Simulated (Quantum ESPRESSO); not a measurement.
BIr under changes of volume

One of the cells (10.240 Å³/atom); the others are scaled copies at fixed shape and fractional positions:

```
B Ir
1.0
     2.73593    0.00000    0.00000
     0.00000    2.73593    0.00000
     0.00000    0.00000    2.73593
B Ir
1 1
Direct
  0.50000 0.50000 0.50000
  0.00000 0.00000 0.00000
```

The cell was built by a generator and needn't be a form met in nature.

```yaml
Program: Quantum ESPRESSO 7.5
Functional: PBE
Potentials_or_basis: SSSP 1.3 efficiency PBE
Cutoff: 748 eV
Density_cutoff: 5987 eV
k_mesh: 10 × 10 × 10
Occupations: fermi-dirac, width 0.05 eV
Spin: no spin polarisation
```

| volume (Å³/atom) | energy over the lowest point (meV/atom) | pressure (GPa) |
| --- | --- | --- |
| 9.625 | 44.90 | 23.9 |
| 9.830 | 19.41 | 14.8 |
| 10.035 | 4.79 | 6.7 |
| 10.240 | 0.00 | -0.5 |
| 10.444 | 3.87 | -6.9 |
| 10.649 | 15.58 | -12.7 |
| 10.854 | ? | ? |

Question: What does the run at 10.854 Å³/atom give?

Answer: Energy over the lowest point 34.31 meV/atom; pressure -17.9 GPa.

Worked out: A Birch-Murnaghan fit of order 3 (a polynomial in V^(-2/3)) to the other rows has its minimum at 10.25 Å³/atom with B0 = V·E''(V) = 340 GPa and B' = 4.5. It gives 34.30 meV/atom at 10.854 Å³/atom, against the run's 34.31, and -dE/dV = -17.2 GPa, against -17.9.

Energies are extrapolated to zero smearing.

Timing: 7 timed runs behind this (PBE single point; inputs of 2 atoms) took 16 to 26 s of wall time each (median 19 s), on one thread of AMD EPYC (Zen 3). Launch command: `OMP_NUM_THREADS=1 pw.x -in pw.in > pw.out`. The hosts were shared, so the times are rough.
